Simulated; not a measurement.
Working through vertical energies of changing the electron count of C2H5FGe, SMILES C=[C](F)[GeH3]

Computed with the program's Python interface.

Run as a notebook:

**Cell 1**
```python
import dft
```

**Cell 2**
```python
def energy_of(molecule, charge=0, unpaired=0):
    calc = molecule.calculation().basis(gaussian="def2-SVPD").functional("hf")
    if charge:
        calc = calc.charge(charge)
    if unpaired:
        calc = calc.spin("collinear", total=unpaired)
    report = calc.run().report
    if report["published_state_doubts"]:
        print("  doubts:", report["published_state_doubts"])
    return report["free_energy_ev"]

c2h5fge = (
    dft.Crystal.molecule()
    .atom("C", (0.5252, 1.2604, -0.677))
    .atom("C", (0.6997, 0.0683, -0.2413))
    .atom("F", (1.9052, -0.4798, -0.3799))
    .atom("Ge", (-0.6319, -0.9317, 0.5838))
    .atom("H", (1.2782, 1.8648, -1.1726))
    .atom("H", (-0.5052, 1.7746, -0.5961))
    .atom("H", (-1.8426, -1.1214, -0.4166))
    .atom("H", (-0.1254, -2.3148, 1.0028))
    .atom("H", (-1.2148, -0.1668, 1.88))
)
```

**Cell 3**
```python
# delta-SCF style differences, no relaxation
parent = energy_of(c2h5fge, 0, 0)
cation = energy_of(c2h5fge, 1, 1)
print(f"E(N)   = {parent:.5f} eV")
print(f"E(N-1) = {cation:.5f} eV  (1 unpaired)")
print(f"vertical ionisation energy {cation - parent:.3f} eV")
anion = energy_of(c2h5fge, -1, 1)
print(f"E(N+1) = {anion:.5f} eV  (1 unpaired)")
print(f"vertical electron affinity {parent - anion:.3f} eV" + ("" if anion < parent else " (unbound in this basis)"))
print(f"fundamental gap IP - EA = {cation + anion - 2 * parent:.3f} eV")
```
Output:
```text
E(N)   = -61307.26078 eV
E(N-1) = -61298.04168 eV  (1 unpaired)
vertical ionisation energy 9.219 eV
E(N+1) = -61305.21593 eV  (1 unpaired)
vertical electron affinity -2.045 eV (unbound in this basis)
fundamental gap IP - EA = 11.264 eV
```

At this unrelaxed geometry removing an electron costs 9.22 eV and an added one is unbound in this basis (by 2.04 eV).

Total energies depend on the basis set; only differences at equal settings carry meaning. The geometry is a force-field or estimated start, not a minimum of this method, and the basis set is short of its limit. All parts are taken at fixed geometry, without zero-point energy. At an unrelaxed start these energies can be a whole eV from those at the minimum, and a small affinity can change sign. Hartree-Fock leaves correlation out, so bond, atomisation and ionisation energies come out well too low. A negative electron affinity means that the anion is unbound here; its size hangs on the basis and tends to about zero as the basis grows, and so does its part in any gap built on it. Run time: 60 s on 1 thread of Intel(R) Xeon(R) Platinum 8488C (Sapphire Rapids), on a shared host, peak memory 0.68 GiB.
